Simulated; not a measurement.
**Sn4SeS3: properties of a relaxed candidate**

The task, for Sn4SeS3: compute bands, density of states and charges and locate the band edges and the effective masses.

Computed with an electronic-structure code (DFT PBE, scalar-relativistic, plane waves, PAW, unless a step's input says otherwise).

1 further run of the same task is left out (set aside as unsound or not needed).

## 1. The starting structure

Symmetry: I4/mmm, No. 139, tetragonal system. Conventional cell: a = 5.908 Å, b = 5.908 Å, c = 11.805 Å, α = 90.00°, β = 90.00°, γ = 90.00°. Around Sn (site symmetry 4mm) lie 5 S at 2.88 to 2.95 Å and 1 Se at 3.02 Å. Sn (site symmetry mmm) has 4 S at 2.95 Å and 2 Se at 2.95 Å as nearest neighbours. Around Se (site symmetry 4/mmm) lie 6 Sn at 2.95 to 3.02 Å. S (site symmetry 4/mmm) is surrounded by 6 Sn at 2.88 to 2.95 Å. S (site symmetry -4m2) has 6 Sn at 2.95 Å as nearest neighbours.

Structure file:

```cif
data_structure
_symmetry_space_group_name_H-M 'P 1'
_symmetry_Int_Tables_number 1
_cell_length_a 7.2315
_cell_length_b 7.2315
_cell_length_c 7.2315
_cell_angle_alpha 131.777
_cell_angle_beta 131.777
_cell_angle_gamma 70.582
_cell_volume 206.05
loop_
_atom_site_label
_atom_site_type_symbol
_atom_site_fract_x
_atom_site_fract_y
_atom_site_fract_z
_atom_site_occupancy
Sn1 Sn 0.74415 0.74415 0.00000 1
Sn2 Sn 0.25585 0.25585 0.00000 1
Sn3 Sn 0.50000 0.00000 0.50000 1
Sn4 Sn 0.00000 0.50000 0.50000 1
Se1 Se 0.00000 0.00000 0.00000 1
S1 S 0.50000 0.50000 0.00000 1
S2 S 0.25000 0.75000 0.50000 1
S3 S 0.75000 0.25000 0.50000 1
```

It is the end of an earlier relaxation with the same method, from a generated guess; it needn't be the stable form of this composition. At a tolerance of 0.02 Å it has space group I4/mmm (No. 139); it has 25.76 Å³/atom, an uncorrected energy of -0.41 eV/atom over the elements.

## 2. Static run: bands, density of states and charges

input.yaml reads:

```yaml
crystal:
  lattice:
    - [-2.9541903829, 2.9541903829, 5.9025589178]
    - [2.9541903829, -2.9541903829, 5.9025589178]
    - [2.9541903829, 2.9541903829, -5.9025589178]
  atoms:
    - { symbol: Sn, position: [0.7441524786, 0.7441524786, 0.0] }
    - { symbol: Sn, position: [0.2558475214, 0.2558475214, 0.0] }
    - { symbol: Sn, position: [0.5, 0.0, 0.5] }
    - { symbol: Sn, position: [0.0, 0.5, 0.5] }
    - { symbol: Se, position: [0.0, 0.0, 0.0] }
    - { symbol: S, position: [0.5, 0.5, 0.0] }
    - { symbol: S, position: [0.25, 0.75, 0.5] }
    - { symbol: S, position: [0.75, 0.25, 0.5] }
basis:
  ecutwfc: 420
kpoints:
  mp_grid: { grid: [8, 8, 8] }
  band_path:
    path:
      - [[0.0, 0.0, 0.0], [0.0, 0.0, 0.5], [0.25, 0.25, 0.25], [0.0, 0.5, 0.0], [0.0, 0.0, 0.0], [0.5, 0.5, -0.5], [0.31262335, 0.68737665, -0.31262335]]
      - [[-0.31262335, 0.31262335, 0.31262335], [0.0, 0.0, 0.0]]
      - [[0.0, 0.0, 0.5], [-0.1252467, 0.1252467, 0.5]]
      - [[0.5, 0.5, -0.1252467], [0.5, 0.5, -0.5]]
    npoints: 14
hamiltonian:
  xc: pbe
scf:
  occupations: { method: gaussian, width: 0.02 }
  n_extra_bands: 20
output:
  forces: true
  stress: true
  eigenvalues: true
  populations: true
  dos: { projected: true, de: 0.02, nscf_kmesh: { grid: [10, 10, 10] } }
  bader: true
  write_density: true
  write_potential: true
  elf: true
  volumetric_format: npy
```

Run with:

```
dft run input.yaml --threads 1 --pin off --max-ram 2560MiB --backend cpu --events-out ev --progress --plain --runs-dir out
```

Log:

```text
Warning: RAYON_NUM_THREADS=1 ignored (pool sized by the plan → 1); use --threads N
scf.n_extra_bands = 20 over 45 filled bands (N_el = 90.0): the run solves 65 bands
Engine: dft, x86_64-unknown-linux-gnu
Pseudopotentials: kind: paw
Pseudopotential: Sn, paw, valence charge 14, recommended cutoff 420 eV (normal), Sn.paw
Pseudopotential: Se, paw, valence charge 16, recommended cutoff 420 eV (normal), Se.paw
Pseudopotential: S, paw, valence charge 6, recommended cutoff 420 eV (normal), S.paw
Functional definition: PBE
  parameter kappa = 0.804
  parameter beta = 0.06672455060314922
  exchange = pbe_x(kappa = kappa, mu = beta*pi^2/3)
  correlation = pbe_c(beta = beta)
Crystal: 8 atoms, lattice volume = 206.052 Å³
Basis set: ecut = 420 eV, 4035 PW (Γ), exchange–correlation on 100×100×100 points (8 copies of the dense FFT grid, shifted against one another)
Bands: 65, of which v1, the nominal top of the filled ones, is band 45 counted from 1 (44 counted from 0)
Symmetry: 16 space group operations
Space group: I4/mmm (ITA 139), of the structure as read, at distance tolerance 5.9e-5 Å
k-points: 59 of 512
Non-local potential: Sn, projectors of the file, l = 0: 2, l = 1: 2, l = 2: 2, l = 3: 2
Non-local potential: Se, projectors of the file, l = 0: 2, l = 1: 2, l = 2: 3, l = 3: 1
Non-local potential: S, projectors of the file, l = 0: 2, l = 1: 2, l = 2: 2
PAW form: soft (Blöchl's): semilocal exchange-correlation on the pseudo side does not see the compensation charge
PAW one-centre angular grid: Sn, 590 points (default); XC on 64 Gauss nodes
PAW one-centre angular grid: Se, 590 points (default); XC on 64 Gauss nodes
PAW one-centre angular grid: S, 110 points (default); XC on 64 Gauss nodes
Initial density: superposition of atomic densities (neutral atoms: chi_scale 0, normalization atom), corrected by the library's trained network
Initial wavefunctions: pseudopotential atomic-orbital guess
Functional: x = pbe(κ = 0.804, μ = 0.2195149727645171), c = pbe(β = 0.06672455060314922)
SCF iter   1: F=—  HF=-32275.384281 eV  |F-HF|=—  |Δ(HF+E_count)|=         —  Δρ=7.42e-4  dr2=1.46e-3  ethr=1.77e-3  ⟨swp⟩=6.0  Hψ=15848  notcnv=0  defer=371
preconditioner: auto → Resta (q_TF=auto, 2.376 Å⁻¹)  ε∞=2.6  [insulator: Δε(μ)=0.172 eV  Ē_g=18.390 eV  σ=0.020 eV  W_gap=1.00  n_scr=36 (ndim 8)  ℏωp=23.1 eV  f_vac=0.001  D(μ)=0.00/eV (n_scr^D=0)  ε∞_Penn≈2.6]
SCF iter   2: F=—  HF=-32275.381844 eV  |F-HF|=—  |Δ(HF+E_count)|=   2.44e-3  Δρ=5.61e-4  dr2=7.40e-4  ethr=1.62e-6  ⟨swp⟩=2.3  Hψ=7353  notcnv=0  defer=588
SCF iter   3: F=—  HF=-32275.381868 eV  |F-HF|=—  |Δ(HF+E_count)|=   2.44e-5  Δρ=2.48e-4  dr2=1.88e-4  ethr=8.23e-7  ⟨swp⟩=2.8  Hψ=5846  notcnv=0  defer=588
SCF iter   4: F=—  HF=-32275.381907 eV  |F-HF|=—  |Δ(HF+E_count)|=   3.92e-5  Δρ=9.97e-5  dr2=1.31e-5  ethr=2.09e-7  ⟨swp⟩=3.0  Hψ=5642  notcnv=0  defer=588
SCF iter   5: F=—  HF=-32275.381866 eV  |F-HF|=—  |Δ(HF+E_count)|=   4.07e-5  Δρ=2.03e-5  dr2=6.88e-7  ethr=1.45e-8  ⟨swp⟩=2.0  Hψ=5383  notcnv=0  defer=588
SCF iter   6: F=-32275.381866 eV  HF=-32275.381866 eV  |F-HF|=6.98e-8  |Δ(HF+E_count)|=   2.82e-7  Δρ=7.24e-6  dr2=9.28e-8  ethr=1.11e-10  ⟨swp⟩=18.2  Hψ=32405  notcnv=0
SCF 1 converged in 6 iterations: F = -32275.381866 eV  dr2 = 9.28e-8
NSCF: frozen V_eff on 130 k-points
NSCF: frozen V_eff on 102 k-points
SCF converged after 6 iterations
Free energy (F): -32275.381866 eV
Harris-Foulkes:  -32275.381866 eV  (|F-HF|=6.98e-8)
Internal energy: -32275.381866 eV  (E = F + TS)
E sigma→0 (E₀):  -32275.381866 eV
Fermi energy:    8.631419 eV
--- Per-component energies (eV) ---
  E_band       = -809.965288
  E_kinetic    = 1174.007871
  E_local      = -6895.793616  (includes V_loc(G=0)·N_el)
  E_nonlocal   = -642.144931
  E_hartree    = 3744.687616
  E_xc         = -1928.323984
  E_vxc        = -745.851741  (∫ρ·V_xc dr)
  E_paw        = -20240.511824  (= ΣΔE_a)
  E_vpaw       = -1189.528710  (= ΣTr[D̂ρ^β])
  E_aug_tail   = -0.000599  (compensation charges beyond the density's cutoff)
  E_ewald      = -7487.302399
  E_smearing   = -0.000000  (= −TS)
  E_closure    = -0.000000  (closes the sum)
  Σ components = -32275.381866   (vs F -32275.381866, Δ=0.00e0)
--- Forces (eV/Å), atoms counted from 1 ---
  atom   1  Sn    -0.00000000    -0.00000000    -0.00081438
  atom   2  Sn    -0.00000000     0.00000000     0.00081438
  atom   3  Sn     0.00000000     0.00000000     0.00000000
  atom   4  Sn     0.00000000    -0.00000000    -0.00000000
  atom   5  Se     0.00000000     0.00000000     0.00000000
  atom   6  S      0.00000000    -0.00000000     0.00000000
  atom   7  S     -0.00000000     0.00000000    -0.00000000
  atom   8  S      0.00000000     0.00000000     0.00000000
  max |Σ_I F_I| component: 1.41e-18 eV/Å
--- Stress (GPa, compression-positive) ---
        0.007283      -0.000000      -0.000000
       -0.000000       0.007283      -0.000000
       -0.000000       0.000000      -0.014759
  P = ⅓ Tr σ = -0.0001 GPa (-0.001 kbar)
--- Band table (eV; the first three rows and the last of 59) ---
  k-point 0: bands = ["-39.2864", "-39.2841", "-39.2750", "-39.2750", "-39.2738", "-13.2485", "-13.2400", "-13.2379", "-13.2346", "-13.2270", "-13.2270", "-13.2245", "-13.2210", "-13.2210", "-13.2187", "-13.2182", "-13.2161", "-13.2144", "-13.2144", "-13.2127", "-13.2080", "-13.2067", "-13.2022", "-13.2022", "-13.2011", "-5.3832", "-4.1979", "-3.9825", "-3.8862", "1.5287", "1.5635", "2.5298", "2.8675", "3.4529", "3.5476", "3.5476", "3.7028", "3.7028", "4.6651", "4.6651", "5.9938", "6.0245", "6.0245", "7.3440", "7.5348", "10.0895", "10.0996", "11.5409", "12.6927", "12.6927", "12.9062", "12.9062", "12.9974", "13.0096", "13.0096", "13.8753", "13.8753", "13.9531", "14.3893", "14.3893", "14.4003", "15.8936", "15.8936", "15.9131", "15.9131"]
  k-point 1: bands = ["-39.2864", "-39.2841", "-39.2750", "-39.2750", "-39.2738", "-13.2463", "-13.2381", "-13.2363", "-13.2325", "-13.2270", "-13.2257", "-13.2232", "-13.2216", "-13.2201", "-13.2195", "-13.2190", "-13.2158", "-13.2147", "-13.2135", "-13.2135", "-13.2092", "-13.2082", "-13.2035", "-13.2028", "-13.2026", "-5.3072", "-4.2383", "-3.9868", "-3.9360", "1.2496", "1.2560", "2.1166", "2.9630", "3.0253", "3.8119", "3.9493", "4.0739", "4.1859", "4.7838", "5.0970", "5.8737", "6.1000", "6.4463", "7.3471", "7.5293", "9.9187", "9.9409", "11.7333", "12.1162", "12.2497", "12.3873", "12.5926", "12.6923", "12.7694", "12.7729", "13.3977", "13.5728", "13.7987", "14.4375", "14.5029", "14.9274", "15.8029", "15.8042", "15.8298", "15.8299"]
  k-point 2: bands = ["-39.2863", "-39.2841", "-39.2750", "-39.2750", "-39.2738", "-13.2410", "-13.2341", "-13.2329", "-13.2270", "-13.2267", "-13.2231", "-13.2230", "-13.2225", "-13.2218", "-13.2211", "-13.2176", "-13.2168", "-13.2158", "-13.2133", "-13.2129", "-13.2114", "-13.2107", "-13.2062", "-13.2044", "-13.2040", "-5.0953", "-4.3421", "-4.0506", "-4.0077", "0.7656", "0.8106", "1.4454", "2.2267", "3.2608", "4.5394", "4.6345", "5.0923", "5.1463", "5.1540", "5.5306", "5.9173", "6.2765", "7.2748", "7.4433", "7.6025", "9.5278", "9.5825", "10.7203", "11.0998", "11.3335", "11.3575", "11.7331", "11.9528", "12.0845", "12.3890", "12.4927", "13.4025", "13.9413", "14.7804", "14.8406", "15.8247", "15.8765", "16.0543", "16.3700", "16.3818"]
  k-point 58: bands = ["-39.2864", "-39.2841", "-39.2750", "-39.2750", "-39.2738", "-13.2518", "-13.2462", "-13.2338", "-13.2338", "-13.2326", "-13.2324", "-13.2266", "-13.2263", "-13.2170", "-13.2170", "-13.2140", "-13.2135", "-13.2117", "-13.2117", "-13.2102", "-13.2079", "-13.2042", "-13.2019", "-13.2019", "-13.2010", "-4.9573", "-4.6326", "-4.1626", "-3.9213", "1.9655", "2.0598", "2.4996", "2.5694", "2.8550", "2.8550", "4.6210", "4.6785", "4.6785", "4.7022", "5.2613", "5.2613", "5.3121", "5.3121", "6.6614", "6.7452", "10.4319", "10.5494", "11.5181", "11.5181", "12.4107", "12.5357", "12.8434", "12.8434", "12.8869", "12.8869", "13.5463", "13.5743", "13.5743", "13.9138", "14.1671", "14.1671", "17.2574", "17.3735", "17.6810", "17.6810"]
--- Löwdin populations: 8 sites ---
  site symbol       q [e]
     0     Sn     13.5482
     1     Sn     13.5482
     2     Sn     13.5697
     3     Sn     13.5697
     4     Se     16.3022
     5      S      6.3955
     6      S      6.4131
     7      S      6.4131
  spilling = 0.002671 (of n_electrons = 90.000000)
--- Bader charges: 8 sites ---
  site symbol  charge [e]  shift [e]
     0     Sn      0.9873     0.0000
     1     Sn      0.9873     0.0000
     2     Sn      0.9591     0.0000
     3     Sn      0.9591     0.0000
     4     Se     -0.8713     0.0000
     5      S     -1.0064     0.0000
     6      S     -1.0075     0.0000
     7      S     -1.0075     0.0000
  estimated error of the sums over rays = 4.1e-4 e
```

It took 99 s on 1 thread of Intel Xeon 6975P-C (Granite Rapids), shared host; peak memory 1.3 GiB.

Per atom:

| atom | Löwdin electrons | Bader charge (e) | Bader volume (Å³) |
| --- | --- | --- | --- |
| Sn1 | 13.55 | +0.99 | 23.5 |
| Sn2 | 13.55 | +0.99 | 23.5 |
| Sn3 | 13.57 | +0.96 | 23.4 |
| Sn4 | 13.57 | +0.96 | 23.4 |
| Se5 | 16.30 | -0.87 | 29.7 |
| S6 | 6.40 | -1.01 | 27.1 |
| S7 | 6.41 | -1.01 | 27.7 |
| S8 | 6.41 | -1.01 | 27.7 |

The Löwdin counts miss 0.24 of the 90 electrons, which the atomic orbitals do not span, so they are no charges.

From bands.tsv, the levels nearest the gap at the path's corners, in eV from the valence-band top:

```tsv
point	band 42	band 43	band 44	band 45	band 46	band 47	band 48	band 49
Γ	-2.53	-2.53	-1.21	-1.02	1.54	1.55	2.99	4.14
X	-0.82	-0.66	-0.13	-0.07	0.36	0.45	0.98	1.09
P	-0.56	-0.48	-0.35	-0.35	0.43	0.54	0.54	0.61
N	-1.41	-1.29	-1.20	-0.98	1.29	1.32	1.48	1.51
Γ	-2.53	-2.53	-1.21	-1.02	1.54	1.55	2.99	4.14
M	-3.24	-3.24	-1.89	-1.81	1.88	2.00	2.97	2.97
S	-2.42	-1.68	-0.70	-0.66	0.96	0.96	1.92	2.04
S0	-2.42	-1.68	-0.70	-0.66	0.96	0.96	1.92	2.04
Γ	-2.53	-2.53	-1.21	-1.02	1.54	1.55	2.99	4.14
X	-0.82	-0.66	-0.13	-0.07	0.36	0.45	0.98	1.09
R	-1.21	-1.17	-0.40	-0.37	0.45	0.53	1.35	1.39
G	-1.21	-1.17	-0.40	-0.37	0.45	0.53	1.35	1.39
M	-3.24	-3.24	-1.89	-1.81	1.88	2.00	2.97	2.97
```

Highest filled and lowest empty level along the path:

```
distance (1/Å)  highest filled (eV)  lowest empty (eV)
          0.00                -1.02               1.54
          0.21                -1.02               1.32
          0.43                -0.87               0.84
          0.64                -0.06               0.10
          0.79                -0.06               0.31
          0.87                 0.00               0.16
          0.94                -0.15               0.29
          1.02                -0.35               0.43
          1.17                -0.60               0.72
          1.32                -0.88               1.03
          1.47                -0.97               1.25
          1.63                -1.00               1.31
          1.80                -1.32               1.78
          1.97                -1.23               1.63
          2.14                -1.02               1.54
          2.30                -1.71               2.31
          2.45                -1.36               2.05
          2.60                -1.34               1.56
          2.73                -1.78               1.86
          2.85                -1.59               1.71
          2.96                -1.19               1.41
          3.08                -0.66               0.96
          3.22                -0.76               1.02
          3.41                -1.04               1.24
          3.60                -1.02               1.44
          3.74                -0.07               0.36
          3.79                -0.09               0.34
          3.85                -0.16               0.32
          3.90                -0.29               0.39
          3.97                -0.50               0.56
          4.13                -1.07               1.16
          4.29                -1.55               1.64
          4.45                -1.79               1.87
```

Counts of states by energy window (eV from the valence-band top), total and by projection:

```
from  to  total  Sn 5s  Sn 5p  Se 4p  S 3p
  -8  -7   5.32   3.38   0.15   0.44  1.14
  -7  -6   2.22   1.40   0.07   0.13  0.38
  -6  -5   1.08   0.16   0.37   0.14  0.36
  -5  -4   3.79   0.14   1.31   0.57  1.73
  -4  -3   7.08   0.20   1.77   1.07  3.93
  -3  -2   6.20   0.34   0.88   1.15  3.71
  -2  -1   3.93   0.88   0.62   0.55  1.75
  -1   0   2.10   0.53   0.37   0.38  0.72
   0   1   1.38   0.05   0.94   0.03  0.12
   1   2   5.16   0.10   3.95   0.13  0.42
   2   3   5.31   0.11   3.72   0.23  0.78
   3   4   8.27   0.08   4.52   0.37  1.53
   4   5   4.14   0.02   2.19   0.42  0.78
   5   6   3.42   0.01   0.92   0.20  0.23
```

A further 58 or so states lie below the table's range.

The maps below are laid out on this run's own conventional cell (a, b, c = 5.908, 5.908, 11.805 Å).

Density in a lattice plane of the grid's cell (edges 5.91 and 11.81 Å, at 0.000 of the third edge), which holds Sn and Se and S.

Ten even steps from '0' (0.02 e/Å³) to '9' (45.31 e/Å³):
```
000000000000
000000000000
000000000000
000000000000
310000000001
100000000000
000000000000
000000000000
000000000000
000001310000
000000000000
000000000000
000000000000
100000000000
310000000001
000000000000
000000000000
000000000000
000000000000
910001310001
```
Columns run along the first of these edges and rows up along the second, over one cell in 12 and 20 even steps from the bottom left corner. Atoms in the plane (fractional): Sn at (0.00, 0.74), Sn at (0.00, 0.26), Sn at (0.50, 0.50), Sn at (0.50, 0.00), Se at (0.00, 0.00), S at (0.00, 0.50), S at (0.50, 0.25), S at (0.50, 0.75).

ELF in the same plane.

Ten even steps from '0' (0.00) to '9' (0.85):
```
898333133389
874123332147
331036863013
243389998334
013497079431
133389998333
332136863123
763123332136
998333133389
079431013497
998333133389
763123332136
332136863123
133389998333
013497079431
243389998334
331036863013
874123332147
898333133389
169441014496
```
Columns run along the first of these edges and rows up along the second, over one cell in 12 and 20 even steps from the bottom left corner. Atoms in the plane (fractional): Sn at (0.00, 0.74), Sn at (0.00, 0.26), Sn at (0.50, 0.50), Sn at (0.50, 0.00), Se at (0.00, 0.00), S at (0.00, 0.50), S at (0.50, 0.25), S at (0.50, 0.75).

Both are smooth fields of the valence electrons: close to the nuclei they are not physical.

The highest ELF values outside the cores: 0.87 in the shell around S, 0.8 Å from S; 0.80 in the shell around Se, 0.8 Å from Se.

(Part 1 of 2 ends here.)
